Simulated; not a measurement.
# Si2Os2Rh: a short molecular-dynamics run

What does Si2Os2Rh do over 20 steps of 0.5 fs under a Nosé-Hoover thermostat at 300 K? The cell is a partly substituted structure of 5 atoms, taken as it stands, without a relaxation.

Method: DFT PBE, plane waves, PAW, scalar-relativistic, no spin polarisation.

### 1 The system as given

The cell holds 5 atoms (Os2RhSi2): a = 3.871 Å, b = 3.912 Å, c = 5.409 Å, α = 67.97°, β = 69.56°, γ = 89.78°.

As a file:

```cif
data_structure
_symmetry_space_group_name_H-M 'P 1'
_symmetry_Int_Tables_number 1
_cell_length_a 3.8713
_cell_length_b 3.9123
_cell_length_c 5.4088
_cell_angle_alpha 67.971
_cell_angle_beta 69.560
_cell_angle_gamma 89.784
_cell_volume 70.39
loop_
_atom_site_label
_atom_site_type_symbol
_atom_site_fract_x
_atom_site_fract_y
_atom_site_fract_z
_atom_site_occupancy
Rh1 Rh 0.97689 0.98995 0.03607 1
Si1 Si 0.29254 0.34552 0.26777 1
Si2 Si 0.62607 0.65792 0.77394 1
Os1 Os 0.69289 0.22284 0.54347 1
Os2 Os 0.20771 0.75352 0.48219 1
```

### 2 Molecular dynamics

File input.yaml:

```yaml
crystal:
  lattice:
    - [0.007416, 3.871205, 0.022676]
    - [3.91221, 0.007416, -0.027482]
    - [1.992456, 1.912376, -4.650542]
  atoms:
    - { symbol: Rh, position: [0.976888, 0.989953, 0.036071] }
    - { symbol: Si, position: [0.292538, 0.345522, 0.267773] }
    - { symbol: Si, position: [0.626071, 0.657922, 0.773936] }
    - { symbol: Os, position: [0.692893, 0.222842, 0.543471] }
    - { symbol: Os, position: [0.207706, 0.753523, 0.482187] }
kpoints:
  mp_grid: { grid: [4, 4, 3] }
magnetization:
  spin_polarized: false
scf:
  occupations: { method: cold, width: 0.15 }
hamiltonian:
  pseudopotentials: { kind: paw }
  xc: pbe
basis:
  ecutwfc: 420
md:
  timestep: 0.5
  n_steps: 20
  ensemble: nvt_nose_hoover
  temperature: 300.0
  initial_velocities: maxwell_boltzmann
  seed: 475591
```

The run is started by

```sh
$ dft run input.yaml --threads 2 --pin off --max-ram 2560MiB --backend cpu --events-out ev --progress --plain --runs-dir out
```

Log (excerpt; [...] marks lines left out):

```text
Warning: md: disabling space-group detection — thermal motion breaks the input geometry's symmetry, so no spatial operation reduces the k-mesh or symmetrises the density; time reversal is kept, so that k and −k are solved as one point where they differ and the mesh holds both, and exact [...]
Warning: RAYON_NUM_THREADS=2 ignored (pool sized by the plan → 2); use --threads N
[...]
Pseudopotentials: kind: paw
Pseudopotential: Rh, paw, valence charge 17, recommended cutoff 420 eV (normal), Rh.paw
Pseudopotential: Si, paw, valence charge 4, recommended cutoff 420 eV (normal), Si.paw
Pseudopotential: Os, paw, valence charge 16, recommended cutoff 420 eV (normal), Os.paw
Functional definition: PBE
[...]
Crystal: 5 atoms, lattice volume = 70.390 Å³
Basis set: ecut = 420 eV, 1363 PW (Γ), exchange–correlation on 54×54×80 points (8 copies of the dense FFT grid, shifted against one another)
Bands: 35, of which v1, the nominal top of the filled ones, is band 29 counted from 1 (28 counted from 0)
Symmetry: 1 space group operations
k-points: 26 of 48 (time reversal used)
[...]
SCF iter   1: F=—  HF=-30441.008023 eV  |F-HF|=—  |Δ(HF+E_count)|=         —  Δρ=1.13e-2  dr2=6.61e-2  ethr=1.77e-3  ⟨swp⟩=5.5  Hψ=3613  notcnv=0
[...]
md step     0: t =     0.00 fs  T =   300.0 K  F+E_penalty+E_count = -30440.99698651 eV  E_kin = 0.155112 eV  conserved = -30440.84187451 eV  (8 SCF iters)
[...]
md step     5: t =     2.50 fs  T =   351.4 K  F+E_penalty+E_count = -30441.02361764 eV  E_kin = 0.181709 eV  conserved = -30440.84191219 eV  (2 SCF iters)
[...]
md step     6: t =     3.00 fs  T =   403.9 K  F+E_penalty+E_count = -30441.05074828 eV  E_kin = 0.208812 eV  conserved = -30440.84193967 eV  (2 SCF iters)
[...]
SCF iter   2: F=—  HF=-30441.084367 eV  |F-HF|=—  |Δ(HF+E_count)|=   4.18e-9  S|Δr|=    0.00e0  Δρ=4.63e-6  dr2=9.51e-9  ethr=5.73e-11  ⟨swp⟩=1.0  Hψ=1118  notcnv=0  defer=25
```

### 3 The output, continued

Output, continued (excerpt; [...] marks lines left out):

```text
SCF iter   3: F=-30441.084367 eV  HF=-30441.084367 eV  |F-HF|=1.46e-10  |Δ(HF+E_count)|=   1.42e-9  S|Δr|=    0.00e0  Δρ=6.19e-7  dr2=3.15e-10  ethr=8.77e-12  ⟨swp⟩=4.0  Hψ=2937  notcnv=0
[...]
md step     7: t =     3.50 fs  T =   468.8 K  F+E_penalty+E_count = -30441.08436742 eV  E_kin = 0.242393 eV  conserved = -30440.84197293 eV  (3 SCF iters)
[...]
md step    10: t =     5.00 fs  T =   727.7 K  F+E_penalty+E_count = -30441.21843337 eV  E_kin = 0.376238 eV  conserved = -30440.84210192 eV  (6 SCF iters)
[...]
md step    13: t =     6.50 fs  T =  1053.0 K  F+E_penalty+E_count = -30441.38724878 eV  E_kin = 0.544453 eV  conserved = -30440.84226096 eV  (2 SCF iters)
[...]
md step    16: t =     8.00 fs  T =  1400.0 K  F+E_penalty+E_count = -30441.56816388 eV  E_kin = 0.723863 eV  conserved = -30440.84243255 eV  (3 SCF iters)
[...]
Free energy (F): -30441.786362 eV
[...]
E sigma→0 (E₀):  -30441.788801 eV
Entropy (-TS):   0.007317 eV (1.463 meV/atom)
Fermi energy:    18.145634 eV
Step filling:    the computed levels leave a gap of 0.0045 eV = 0.0 smearing widths at the electron count; against every level under it full and every level over it empty, smearing changes F+E_penalty+E_count by +4.483 meV and its σ→0 estimate by +2.044 meV
[...]
--- Forces (eV/Å), atoms counted from 1 ---
  atom   1  Rh     0.24473188    -0.40357282     0.47130885
  atom   2  Si     0.79394695     1.17561911     1.67922828
  atom   3  Si    -2.65686490    -1.41718753    -1.29330991
  atom   4  Os     2.82235840    -2.68598870     0.75831572
  atom   5  Os    -1.20417106     3.33113193    -1.61553980
[...]
--- MD trajectory: 20 steps, t = 0.0 → 10.0 fs ---
  final state: T = 1812.8 K   F+E_penalty+E_count = -30441.78636233 eV   E_kin = 0.937265 eV
  conserved energy: peak-to-peak 7.804e-4 eV (1.561e-4 eV/atom) over 10.0 fs
```

It took 33 s on 2 threads of an Arm CPU, shared host; peak memory 0.38 GiB.

### 4 What the atoms did

The trajectory, step by step (energies from step 0); msd is the mean square displacement from the start, the centre of mass held:

```csv
time (fs),T (K),potential energy change (meV/atom),conserved energy change (meV/atom),msd Si (Å²),msd Os (Å²),msd Rh (Å²)
0.0,300,0.0,0.00,0.000,0.000,0.000
0.5,281,2.0,0.00,0.000,0.000,0.000
1.0,277,2.4,0.00,0.000,0.000,0.000
1.5,287,1.3,0.00,0.000,0.000,0.000
2.0,312,-1.3,0.00,0.000,0.000,0.000
2.5,351,-5.3,-0.01,0.000,0.000,0.000
3.0,404,-10.8,-0.01,0.000,0.000,0.000
3.5,469,-17.5,-0.02,0.000,0.000,0.000
4.0,545,-25.4,-0.03,0.000,0.000,0.000
4.5,632,-34.4,-0.04,0.000,0.000,0.000
5.0,728,-44.3,-0.05,0.001,0.000,0.000
5.5,831,-55.0,-0.06,0.001,0.000,0.000
6.0,940,-66.3,-0.07,0.001,0.000,0.000
6.5,1053,-78.1,-0.08,0.002,0.000,0.000
7.0,1169,-90.1,-0.09,0.002,0.000,0.000
7.5,1285,-102.2,-0.10,0.003,0.000,0.000
8.0,1400,-114.2,-0.11,0.003,0.000,0.000
8.5,1512,-126.0,-0.12,0.004,0.000,0.000
9.0,1619,-137.3,-0.13,0.005,0.000,0.000
9.5,1720,-148.0,-0.14,0.007,0.000,0.000
10.0,1813,-157.9,-0.15,0.008,0.001,0.000
```

time (fs), T (K) and a bar:
```
      0.0        300 
      0.5        281 
      1.0        277 
      1.5        287 
      2.0        312 #
      2.5        351 #
      3.0        404 ##
      3.5        469 ####
      4.0        545 #####
      4.5        632 #######
      5.0        728 #########
      5.5        831 ###########
      6.0        940 #############
      6.5       1053 ###############
      7.0       1169 #################
      7.5       1285 ####################
      8.0       1400 ######################
      8.5       1512 ########################
      9.0       1619 ##########################
      9.5       1720 ############################
     10.0       1813 ##############################
```

### 5 Snapshots as a file

Positions (Å) and forces (eV/Å):

```xyz
5
Lattice="0.007 3.871 0.023 3.912 0.007 -0.027 1.992 1.912 -4.651" Properties=species:S:1:pos:R:3:forces:R:3 pbc="T T T" time_fs=1.0 T=277 dE=0.0120
Rh    3.952    3.857   -0.172    0.275   -0.463    0.621
Si    1.887    1.647   -1.248    2.058    1.631    4.277
Si    4.124    3.910   -3.606   -5.140   -1.987   -4.982
Os    1.960    3.726   -2.517    5.382   -3.016    1.625
Os    3.909    1.730   -2.259   -2.574    3.834   -1.542
5
Lattice="0.007 3.871 0.023 3.912 0.007 -0.027 1.992 1.912 -4.651" Properties=species:S:1:pos:R:3:forces:R:3 pbc="T T T" time_fs=2.5 T=351 dE=-0.0266
Rh    3.953    3.855   -0.171    0.275   -0.460    0.609
Si    1.886    1.648   -1.245    1.980    1.655    4.175
Si    4.125    3.910   -3.613   -5.031   -1.983   -4.817
Os    1.961    3.729   -2.515    5.270   -3.091    1.562
Os    3.908    1.728   -2.261   -2.494    3.879   -1.529
5
Lattice="0.007 3.871 0.023 3.912 0.007 -0.027 1.992 1.912 -4.651" Properties=species:S:1:pos:R:3:forces:R:3 pbc="T T T" time_fs=4.0 T=545 dE=-0.1270
Rh    3.954    3.853   -0.170    0.273   -0.456    0.591
Si    1.888    1.651   -1.239    1.833    1.638    3.951
Si    4.123    3.909   -3.624   -4.758   -1.941   -4.463
Os    1.963    3.731   -2.514    4.985   -3.104    1.446
Os    3.906    1.726   -2.262   -2.333    3.863   -1.524
5
Lattice="0.007 3.871 0.023 3.912 0.007 -0.027 1.992 1.912 -4.651" Properties=species:S:1:pos:R:3:forces:R:3 pbc="T T T" time_fs=5.0 T=728 dE=-0.2214
Rh    3.954    3.852   -0.170    0.270   -0.450    0.575
Si    1.890    1.653   -1.233    1.701    1.604    3.731
Si    4.119    3.907   -3.633   -4.497   -1.893   -4.124
Os    1.964    3.733   -2.512    4.715   -3.082    1.345
Os    3.905    1.724   -2.263   -2.188    3.822   -1.527
5
Lattice="0.007 3.871 0.023 3.912 0.007 -0.027 1.992 1.912 -4.651" Properties=species:S:1:pos:R:3:forces:R:3 pbc="T T T" time_fs=6.0 T=940 dE=-0.3315
Rh    3.955    3.851   -0.169    0.266   -0.443    0.557
Si    1.892    1.656   -1.225    1.546    1.551    3.452
Si    4.114    3.905   -3.644   -4.186   -1.828   -3.708
Os    1.966    3.735   -2.511    4.392   -3.039    1.233
Os    3.903    1.724   -2.265   -2.019    3.759   -1.535
5
Lattice="0.007 3.871 0.023 3.912 0.007 -0.027 1.992 1.912 -4.651" Properties=species:S:1:pos:R:3:forces:R:3 pbc="T T T" time_fs=7.5 T=1285 dE=-0.5110
Rh    3.955    3.849   -0.168    0.259   -0.429    0.527
Si    1.896    1.661   -1.213    1.282    1.440    2.918
Si    4.103    3.900   -3.662   -3.647   -1.701   -2.941
Os    1.968    3.737   -2.509    3.839   -2.938    1.054
Os    3.901    1.723   -2.267   -1.732    3.628   -1.558
5
Lattice="0.007 3.871 0.023 3.912 0.007 -0.027 1.992 1.912 -4.651" Properties=species:S:1:pos:R:3:forces:R:3 pbc="T T T" time_fs=9.0 T=1619 dE=-0.6865
Rh    3.956    3.847   -0.166    0.250   -0.414    0.495
Si    1.902    1.667   -1.197    0.993    1.293    2.230
Si    4.090    3.894   -3.683   -3.059   -1.541   -2.008
Os    1.972    3.738   -2.507    3.236   -2.798    0.874
Os    3.898    1.722   -2.269   -1.420    3.459   -1.592
5
Lattice="0.007 3.871 0.023 3.912 0.007 -0.027 1.992 1.912 -4.651" Properties=species:S:1:pos:R:3:forces:R:3 pbc="T T T" time_fs=10.0 T=1813 dE=-0.7894
Rh    3.957    3.845   -0.165    0.245   -0.404    0.471
Si    1.906    1.672   -1.186    0.794    1.176    1.679
Si    4.080    3.890   -3.697   -2.657   -1.417   -1.293
Os    1.974    3.739   -2.505    2.822   -2.686    0.758
Os    3.897    1.722   -2.270   -1.204    3.331   -1.616
```

### 6 Outcome

```
                              quantity                            value
                                length               20 steps of 0.5 fs
      temperature, first and last step                   300 and 1813 K
              temperature, second half  mean 1279 K, from 728 to 1813 K
         potential energy, second half     -102 meV/atom from the start
largest change of the conserved energy                    0.15 meV/atom
 mean square displacement, second half  Si 0.003, Os 0.000, Rh 0.000 Å²
```

What this shows: Against a set 300 K the second half averages 1279 K, going from 728 to 1813 K over that half; the potential energy of that half lies 102 meV/atom under the start, and the run is not yet in equilibrium. The conserved energy strays from its start by at most 0.15 meV/atom, 0.2 % of the mean kinetic energy, so a step of 0.5 fs is short enough over this time. The farthest move is 0.10 Å, and the typical spacing of atoms 2.1 Å: no atom has changed site so far. 10 fs on 5 atoms is far too short and small for converged averages. The k-mesh is coarse for this cell.
